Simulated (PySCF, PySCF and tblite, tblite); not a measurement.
# C5H10O2: conformers and averaged spectra, part 3 of 4

PySCF and tblite. Atoms count from 0.

## Step 18: Shieldings, conformer 5: WP04/pcSseg-1 in chloroform

The job: settings as JSON, then the geometry in Å.

```
{"job": {"xc": "WP04", "basis": "pcSseg-1", "solvent": "chloroform", "kind": "nmr", "pop": false}, "charge": 0, "multiplicity": 1}
C     -2.905524     0.091446    -0.037040
C     -1.494967     0.426100     0.418799
C     -0.446050    -0.205298    -0.466302
O      0.837374     0.157655     0.030112
C      1.890612    -0.340418    -0.631192
C      3.182163     0.069291     0.015284
O      1.785833    -1.040774    -1.602985
H     -3.084803    -0.995580    -0.029086
H     -3.656919     0.555566     0.618074
H     -3.093197     0.448927    -1.062003
H     -1.341105     1.517923     0.424813
H     -1.333964     0.085900     1.455194
H     -0.533775    -1.305048    -0.480949
H     -0.540506     0.130524    -1.512940
H      3.319126    -0.509296     0.942041
H      3.159484     1.132464     0.291716
H      4.015536    -0.139061    -0.664753
```

Standard output:

```text
coarse grid: 13808 points
cycle   1  E = -354.5923303634  dE =  7.798e-01  |g| = 1.295e+00  |ddm| = 3.551e+00
cycle   2  E = -353.9757818256  dE =  6.165e-01  |g| = 2.189e+00  |ddm| = 2.161e+00
cycle   3  E = -354.8592011449  dE = -8.834e-01  |g| = 4.223e-01  |ddm| = 1.616e+00
cycle   4  E = -354.8919728058  dE = -3.277e-02  |g| = 1.462e-01  |ddm| = 3.283e-01
cycle   5  E = -354.8949417865  dE = -2.969e-03  |g| = 5.807e-02  |ddm| = 9.836e-02
cycle   6  E = -354.8956265154  dE = -6.847e-04  |g| = 8.131e-03  |ddm| = 3.855e-02
cycle   7  E = -354.8956392447  dE = -1.273e-05  |g| = 2.844e-03  |ddm| = 6.781e-03
cycle   8  E = -354.8956409781  dE = -1.733e-06  |g| = 4.369e-04  |ddm| = 2.262e-03
final grid: 132176 points
cycle   9  E = -354.9874473679  dE = -5.800e-05  |g| = 1.170e-02  |ddm| = 2.958e-02
cycle  10  E = -354.9874100452  dE =  3.732e-05  |g| = 1.827e-02  |ddm| = 1.729e-02
cycle  11  E = -354.9874749471  dE = -6.490e-05  |g| = 2.248e-03  |ddm| = 1.066e-02
cycle  12  E = -354.9874758781  dE = -9.310e-07  |g| = 4.257e-04  |ddm| = 1.391e-03
cycle  13  E = -354.9874758923  dE = -1.416e-08  |g| = 3.263e-04  |ddm| = 4.236e-04
cycle  14  E = -354.9874759116  dE = -1.932e-08  |g| = 4.724e-05  |ddm| = 2.083e-04
cycle  15  E = -354.9874759120  dE = -4.544e-10  |g| = 1.146e-05  |ddm| = 4.177e-05
converged SCF energy = -354.9874759120

GIAO shielding tensors (ppm)
atom      isotropic    diamagn.    paramagn.     s11        s22        s33       span
  0 C      159.705     245.676     -85.971    152.522    153.578    173.014     20.492
  1 C      146.371     249.586    -103.215    132.648    148.644    157.822     25.174
  2 C      102.339     250.424    -148.085     77.175     87.690    142.151     64.976
  3 O      101.426     408.407    -306.982    -84.731    171.233    217.775    302.505
  4 C       -6.407     251.853    -258.260   -104.642     26.137     59.284    163.926
  5 C      148.650     248.210     -99.560    128.264    139.452    178.235     49.971
  6 O      -97.869     407.094    -504.963   -361.598   -218.690    286.681    648.279
  7 H       30.683      29.222       1.461     26.785     28.904     36.358      9.573
  8 H       30.381      26.404       3.978     26.342     27.885     36.918     10.576
  9 H       30.679      28.906       1.773     26.789     28.885     36.364      9.575
 10 H       29.981      32.706      -2.725     25.717     29.666     34.559      8.842
 11 H       29.994      33.100      -3.107     25.710     29.698     34.574      8.864
 12 H       27.884      34.799      -6.914     23.740     28.993     30.920      7.180
 13 H       27.861      34.371      -6.510     23.701     28.973     30.908      7.207
 14 H       29.201      28.309       0.892     26.113     27.968     33.522      7.409
 15 H       29.348      29.417      -0.069     25.603     29.071     33.369      7.766
 16 H       29.747      25.155       4.592     25.980     28.364     34.897      8.917
```

Run time: 26 s. Hardware: 1 thread of Arm Neoverse V2, shared host; peak memory 0.97 GiB.

Key values: HOMO -9.18 eV, LUMO -2.03 eV; dipole 2.48 D.

## Step 19: Single-point energy, conformer 5: CAM-B3LYP/def2-TZVP in chloroform

The job, as its differences from that of step 18:

```diff
@@ -1,2 +1,2 @@
-{"job": {"xc": "WP04", "basis": "pcSseg-1", "solvent": "chloroform", "kind": "nmr", "pop": false}, "charge": 0, "multiplicity": 1}
+{"job": {"xc": "CAM-B3LYP", "basis": "def2-TZVP", "solvent": "chloroform", "kind": "sp"}, "charge": 0, "multiplicity": 1}
 C     -2.905524     0.091446    -0.037040
```

Standard output:

```text
coarse grid: 13808 points
cycle   1  E = -346.8410294091  dE =  9.982e-01  |g| = 9.546e-01  |ddm| = 2.885e+00
cycle   2  E = -346.6989266580  dE =  1.421e-01  |g| = 1.359e+00  |ddm| = 1.529e+00
cycle   3  E = -347.0036932886  dE = -3.048e-01  |g| = 1.381e-01  |ddm| = 1.017e+00
cycle   4  E = -347.0063367307  dE = -2.643e-03  |g| = 7.243e-02  |ddm| = 1.113e-01
cycle   5  E = -347.0071577419  dE = -8.210e-04  |g| = 1.473e-02  |ddm| = 4.788e-02
cycle   6  E = -347.0072005302  dE = -4.279e-05  |g| = 3.800e-03  |ddm| = 1.085e-02
cycle   7  E = -347.0072040014  dE = -3.471e-06  |g| = 7.775e-04  |ddm| = 4.001e-03
final grid: 132176 points
cycle   8  E = -347.0023772320  dE = -5.483e-05  |g| = 4.725e-03  |ddm| = 4.245e-02
cycle   9  E = -347.0023776760  dE = -4.440e-07  |g| = 4.638e-03  |ddm| = 6.173e-03
cycle  10  E = -347.0023819940  dE = -4.318e-06  |g| = 6.736e-04  |ddm| = 2.664e-03
cycle  11  E = -347.0023820541  dE = -6.017e-08  |g| = 2.812e-04  |ddm| = 5.380e-04
cycle  12  E = -347.0023820682  dE = -1.413e-08  |g| = 6.528e-05  |ddm| = 2.906e-04
cycle  13  E = -347.0023820690  dE = -7.783e-10  |g| = 2.793e-05  |ddm| = 5.749e-05
converged SCF energy = -347.0023820690
```

It took 28 s on 1 thread of Arm Neoverse V2, shared host; peak memory 1.2 GiB.

Key values: HOMO -9.56 eV, LUMO 1.57 eV; dipole 2.56 D.

## Step 20: Couplings, conformer 1: B3LYP/pcSseg-1+pcJ-1

The job: settings as JSON, then the geometry in Å.

```
{"job": {"xc": "B3LYP", "basis": {"default": "pcSseg-1", "H": "pcJ-1"}, "nuclei": ["H", "F", "P", "Si", "B"], "kind": "j"}, "charge": 0, "multiplicity": 1}
C     -2.838449    -0.105339    -0.094920
C     -1.456673     0.365134     0.327796
C     -0.389965    -0.022608    -0.677140
O      0.889815     0.483917    -0.310253
C      1.624677    -0.265540     0.524603
C      2.931580     0.404247     0.833762
O      1.265553    -1.329640     0.955044
H     -2.877000    -1.202291    -0.189949
H     -3.601810     0.189463     0.640049
H     -3.132252     0.322593    -1.067059
H     -1.443026     1.460898     0.451212
H     -1.190242    -0.071412     1.303626
H     -0.332160    -1.117825    -0.774667
H     -0.603127     0.413005    -1.664711
H      3.533517    -0.242045     1.482361
H      2.744352     1.368201     1.329790
H      3.472672     0.619415    -0.099242
```

Standard output:

```text
coarse grid: 13808 points
cycle   1  E = -346.7484956578  dE =  8.098e-01  |g| = 9.840e-01  |ddm| = 3.093e+00
cycle   2  E = -346.3358197617  dE =  4.127e-01  |g| = 1.779e+00  |ddm| = 1.904e+00
cycle   3  E = -346.9089184385  dE = -5.731e-01  |g| = 3.409e-01  |ddm| = 1.447e+00
cycle   4  E = -346.9303613321  dE = -2.144e-02  |g| = 9.613e-02  |ddm| = 2.720e-01
cycle   5  E = -346.9316457958  dE = -1.284e-03  |g| = 3.499e-02  |ddm| = 6.328e-02
cycle   6  E = -346.9319063924  dE = -2.606e-04  |g| = 5.840e-03  |ddm| = 2.439e-02
cycle   7  E = -346.9319131959  dE = -6.804e-06  |g| = 1.580e-03  |ddm| = 4.970e-03
final grid: 132176 points
cycle   8  E = -347.0085575163  dE = -4.153e-05  |g| = 8.402e-03  |ddm| = 2.180e-02
cycle   9  E = -347.0085393182  dE =  1.820e-05  |g| = 1.271e-02  |ddm| = 1.385e-02
cycle  10  E = -347.0085723402  dE = -3.302e-05  |g| = 2.005e-03  |ddm| = 8.657e-03
cycle  11  E = -347.0085730581  dE = -7.179e-07  |g| = 3.617e-04  |ddm| = 1.354e-03
cycle  12  E = -347.0085730732  dE = -1.510e-08  |g| = 2.177e-04  |ddm| = 3.482e-04
cycle  13  E = -347.0085730818  dE = -8.596e-09  |g| = 2.669e-05  |ddm| = 1.415e-04
cycle  14  E = -347.0085730819  dE = -1.471e-10  |g| = 7.871e-06  |ddm| = 2.713e-05
converged SCF energy = -347.0085730819

Indirect spin-spin couplings (Hz)
  i      j    bonds     total        FC       PSO       DSO        SD
  7 H    8 H    2    -14.900   -14.750     2.406    -2.556         -
  7 H    9 H    2    -13.558   -13.426     2.343    -2.475         -
  7 H   10 H    3     16.824    17.223     2.365    -2.764         -
  7 H   11 H    3      4.398     4.493     0.283    -0.378         -
  7 H   13 H    4     -0.323    -0.218     0.376    -0.480         -
  8 H    9 H    2    -14.728   -14.579     2.419    -2.567         -
  8 H   10 H    3      4.238     4.359     0.348    -0.469         -
  8 H   11 H    3      4.025     4.134     0.314    -0.423         -
  8 H   12 H    4     -0.677    -0.485     1.179    -1.371         -
  8 H   13 H    4     -0.693    -0.483     1.236    -1.447         -
  9 H   10 H    3      4.038     4.162     0.415    -0.538         -
  9 H   11 H    3     16.717    17.107     2.332    -2.722         -
  9 H   12 H    4     -0.313    -0.228     0.323    -0.408         -
 10 H   11 H    2    -13.504   -13.527     1.798    -1.775         -
 10 H   12 H    3     13.474    13.872     2.246    -2.644         -
 10 H   13 H    3      5.058     5.114     0.236    -0.292         -
 10 H   16 H    6     -0.159    -0.041     0.536    -0.654         -
 11 H   12 H    3      5.514     5.528    -0.047     0.033         -
 11 H   13 H    3     13.847    14.264     2.276    -2.694         -
 11 H   16 H    6     -0.194    -0.026     0.778    -0.946         -
 12 H   13 H    2    -11.572   -11.503     1.712    -1.781         -
 12 H   14 H    5     -0.347    -0.134     0.918    -1.130         -
 14 H   15 H    2    -13.520   -13.373     2.480    -2.627         -
 14 H   16 H    2    -12.813   -12.661     2.503    -2.654         -
 15 H   16 H    2    -19.898   -19.846     2.271    -2.324         -
```

Wall time 54 s (1 thread of Arm Neoverse V2, shared host); peak memory 0.95 GiB.

In short: HOMO -7.64 eV, LUMO 0.14 eV; dipole 1.82 D.

## Step 21: Couplings, conformer 2: B3LYP/pcSseg-1+pcJ-1

The job: settings as JSON, then the geometry in Å.

```
{"job": {"xc": "B3LYP", "basis": {"default": "pcSseg-1", "H": "pcJ-1"}, "nuclei": ["H", "F", "P", "Si", "B"], "kind": "j"}, "charge": 0, "multiplicity": 1}
C     -2.137583     0.955294     0.076797
C     -1.669123    -0.489096     0.141475
C     -0.510606    -0.795447    -0.788714
O      0.616458     0.041598    -0.530218
C      1.438526    -0.337035     0.459056
C      2.539909     0.663610     0.657412
O      1.285466    -1.340835     1.103756
H     -2.964606     1.139601     0.778609
H     -1.320127     1.646830     0.330668
H     -2.489986     1.219357    -0.933218
H     -1.369263    -0.755352     1.167848
H     -2.493875    -1.173004    -0.122762
H     -0.205302    -1.848026    -0.692880
H     -0.778988    -0.590101    -1.835734
H      2.936349     1.006370    -0.308220
H      3.332313     0.220414     1.270964
H      2.131500     1.544172     1.178262
```

Standard output:

```text
coarse grid: 13808 points
cycle   1  E = -346.7469379994  dE =  8.090e-01  |g| = 9.871e-01  |ddm| = 3.089e+00
cycle   2  E = -346.3369969741  dE =  4.099e-01  |g| = 1.777e+00  |ddm| = 1.878e+00
cycle   3  E = -346.9096298371  dE = -5.726e-01  |g| = 3.345e-01  |ddm| = 1.416e+00
cycle   4  E = -346.9301462369  dE = -2.052e-02  |g| = 9.949e-02  |ddm| = 2.690e-01
cycle   5  E = -346.9315806398  dE = -1.434e-03  |g| = 3.408e-02  |ddm| = 6.629e-02
cycle   6  E = -346.9318249309  dE = -2.443e-04  |g| = 6.189e-03  |ddm| = 2.397e-02
cycle   7  E = -346.9318325861  dE = -7.655e-06  |g| = 1.472e-03  |ddm| = 4.756e-03
final grid: 132176 points
cycle   8  E = -347.0085003209  dE = -4.362e-05  |g| = 8.263e-03  |ddm| = 2.321e-02
cycle   9  E = -347.0084840961  dE =  1.622e-05  |g| = 1.219e-02  |ddm| = 1.334e-02
cycle  10  E = -347.0085147385  dE = -3.064e-05  |g| = 1.834e-03  |ddm| = 8.174e-03
cycle  11  E = -347.0085153295  dE = -5.911e-07  |g| = 3.557e-04  |ddm| = 1.233e-03
cycle  12  E = -347.0085153429  dE = -1.339e-08  |g| = 2.273e-04  |ddm| = 3.409e-04
cycle  13  E = -347.0085153524  dE = -9.478e-09  |g| = 2.556e-05  |ddm| = 1.480e-04
cycle  14  E = -347.0085153525  dE = -1.310e-10  |g| = 7.729e-06  |ddm| = 2.543e-05
converged SCF energy = -347.0085153525

Indirect spin-spin couplings (Hz)
  i      j    bonds     total        FC       PSO       DSO        SD
  7 H    8 H    2    -14.335   -14.215     2.305    -2.425         -
  7 H    9 H    2    -14.256   -14.117     2.381    -2.520         -
  7 H   10 H    3      3.807     3.899     0.245    -0.337         -
  7 H   11 H    3      3.929     4.064     0.417    -0.552         -
  7 H   12 H    4      1.411     1.620     1.415    -1.623         -
  7 H   13 H    4     -0.573    -0.356     1.259    -1.476         -
  8 H    9 H    2    -14.136   -14.047     2.178    -2.267         -
  8 H   10 H    3      4.013     4.106     0.255    -0.349         -
  8 H   11 H    3     17.024    17.425     2.330    -2.731         -
  8 H   12 H    4     -0.847    -0.571     1.356    -1.632         -
  8 H   13 H    4     -0.387    -0.249     0.378    -0.516         -
  8 H   16 H    7      0.193    -0.001    -1.087     1.281         -
  9 H   10 H    3     16.625    17.015     2.302    -2.692         -
  9 H   11 H    3      4.399     4.518     0.384    -0.504         -
  9 H   12 H    4     -0.503    -0.269     1.222    -1.456         -
  9 H   15 H    7     -0.151    -0.002     0.757    -0.906         -
 10 H   11 H    2    -16.466   -16.477     1.815    -1.804         -
 10 H   12 H    3      4.624     4.627    -0.141     0.138         -
 10 H   13 H    3     14.063    14.483     2.259    -2.679         -
 10 H   14 H    6     -0.195    -0.020     0.776    -0.951         -
 11 H   12 H    3      2.451     2.447     0.015    -0.011         -
 11 H   13 H    3      2.487     2.530     0.245    -0.287         -
 12 H   13 H    2    -11.926   -11.832     1.794    -1.888         -
 12 H   15 H    5     -0.282    -0.075     0.876    -1.083         -
 12 H   16 H    5      0.207     0.460     1.160    -1.412         -
 13 H   14 H    5     -0.167    -0.046     0.523    -0.643         -
 14 H   15 H    2    -11.276   -11.111     2.529    -2.694         -
 14 H   16 H    2    -19.218   -19.162     2.270    -2.326         -
 15 H   16 H    2    -15.836   -15.718     2.403    -2.521         -
```

It took 54 s on 1 thread of Arm Neoverse V2, shared host; peak memory 0.95 GiB.

Key values: HOMO -7.63 eV, LUMO 0.11 eV; dipole 1.79 D.

## Step 22: Couplings, conformer 3: B3LYP/pcSseg-1+pcJ-1

The job: settings as JSON, then the geometry in Å.

```
{"job": {"xc": "B3LYP", "basis": {"default": "pcSseg-1", "H": "pcJ-1"}, "nuclei": ["H", "F", "P", "Si", "B"], "kind": "j"}, "charge": 0, "multiplicity": 1}
C     -1.962945     0.901874    -0.163384
C     -1.775980    -0.581660     0.107693
C     -0.492670    -1.140521    -0.469189
O      0.623128    -0.506282     0.152995
C      1.598017    -0.016419    -0.629699
C      2.670426     0.624987     0.201453
O      1.602776    -0.092529    -1.829294
H     -1.967764     1.113856    -1.244492
H     -2.910034     1.270641     0.256901
H     -1.147552     1.487835     0.287053
H     -1.794667    -0.774717     1.193373
H     -2.610886    -1.159216    -0.323298
H     -0.410152    -2.221966    -0.273860
H     -0.428449    -0.980277    -1.555943
H      2.233000     1.385146     0.864595
H      3.421633     1.077047    -0.454821
H      3.141836    -0.132733     0.844671
```

Standard output:

```text
coarse grid: 13808 points
cycle   1  E = -346.7460833091  dE =  8.115e-01  |g| = 9.869e-01  |ddm| = 3.086e+00
cycle   2  E = -346.3324586262  dE =  4.136e-01  |g| = 1.781e+00  |ddm| = 1.919e+00
cycle   3  E = -346.9083882938  dE = -5.759e-01  |g| = 3.366e-01  |ddm| = 1.449e+00
cycle   4  E = -346.9291688429  dE = -2.078e-02  |g| = 9.961e-02  |ddm| = 2.721e-01
cycle   5  E = -346.9306102260  dE = -1.441e-03  |g| = 3.391e-02  |ddm| = 6.606e-02
cycle   6  E = -346.9308533503  dE = -2.431e-04  |g| = 6.054e-03  |ddm| = 2.382e-02
cycle   7  E = -346.9308607091  dE = -7.359e-06  |g| = 1.463e-03  |ddm| = 4.824e-03
final grid: 132176 points
cycle   8  E = -347.0080041453  dE = -3.951e-05  |g| = 7.789e-03  |ddm| = 1.861e-02
cycle   9  E = -347.0079870955  dE =  1.705e-05  |g| = 1.213e-02  |ddm| = 1.269e-02
cycle  10  E = -347.0080163738  dE = -2.928e-05  |g| = 2.125e-03  |ddm| = 8.293e-03
cycle  11  E = -347.0080171826  dE = -8.087e-07  |g| = 3.433e-04  |ddm| = 1.405e-03
cycle  12  E = -347.0080171959  dE = -1.336e-08  |g| = 2.017e-04  |ddm| = 3.235e-04
cycle  13  E = -347.0080172035  dE = -7.552e-09  |g| = 2.599e-05  |ddm| = 1.333e-04
cycle  14  E = -347.0080172036  dE = -1.340e-10  |g| = 7.732e-06  |ddm| = 2.441e-05
converged SCF energy = -347.0080172036

Indirect spin-spin couplings (Hz)
  i      j    bonds     total        FC       PSO       DSO        SD
  7 H    8 H    2    -14.344   -14.202     2.363    -2.504         -
  7 H    9 H    2    -13.896   -13.814     2.142    -2.224         -
  7 H   10 H    3     16.201    16.601     2.349    -2.749         -
  7 H   11 H    3      3.944     4.074     0.402    -0.532         -
  7 H   12 H    4     -0.518    -0.279     1.245    -1.484         -
  8 H    9 H    2    -14.568   -14.454     2.290    -2.403         -
  8 H   10 H    3      3.454     3.567     0.350    -0.463         -
  8 H   11 H    3      4.255     4.389     0.395    -0.530         -
  8 H   12 H    4      1.460     1.673     1.455    -1.668         -
  8 H   13 H    4     -0.477    -0.282     1.178    -1.373         -
  9 H   10 H    3      4.308     4.406     0.268    -0.366         -
  9 H   11 H    3     16.664    17.066     2.335    -2.738         -
  9 H   12 H    4     -0.871    -0.590     1.400    -1.681         -
  9 H   13 H    4     -0.371    -0.254     0.295    -0.411         -
  9 H   14 H    7      0.218     0.001    -1.200     1.417         -
 10 H   11 H    2    -15.763   -15.751     1.967    -1.979         -
 10 H   12 H    3      4.451     4.505     0.160    -0.213         -
 10 H   13 H    3     14.993    15.390     2.244    -2.641         -
 10 H   15 H    6     -0.166    -0.007     0.786    -0.946         -
 11 H   12 H    3      2.473     2.494     0.092    -0.113         -
 11 H   13 H    3      2.396     2.424     0.195    -0.223         -
 11 H   14 H    6     -0.177    -0.027     0.759    -0.908         -
 11 H   16 H    6     -0.154    -0.001     0.817    -0.970         -
 12 H   13 H    2    -12.847   -12.809     1.659    -1.697         -
 12 H   14 H    5      0.607     0.813     1.053    -1.259         -
 12 H   15 H    5     -0.314    -0.091     1.084    -1.307         -
 12 H   16 H    5      0.555     0.666     0.392    -0.504         -
 13 H   14 H    5     -0.186     0.040     0.945    -1.171         -
 13 H   15 H    5     -0.360    -0.139     0.935    -1.155         -
 14 H   15 H    2    -12.526   -12.376     2.486    -2.637         -
 14 H   16 H    2    -19.901   -19.854     2.253    -2.299         -
 15 H   16 H    2    -13.838   -13.697     2.474    -2.615         -
```

Wall time 51 s (1 thread of Arm Neoverse V2, shared host); peak memory 0.95 GiB.

Key values: HOMO -7.65 eV, LUMO 0.16 eV; dipole 2.02 D.

(Part 3 of 4 ends here.)
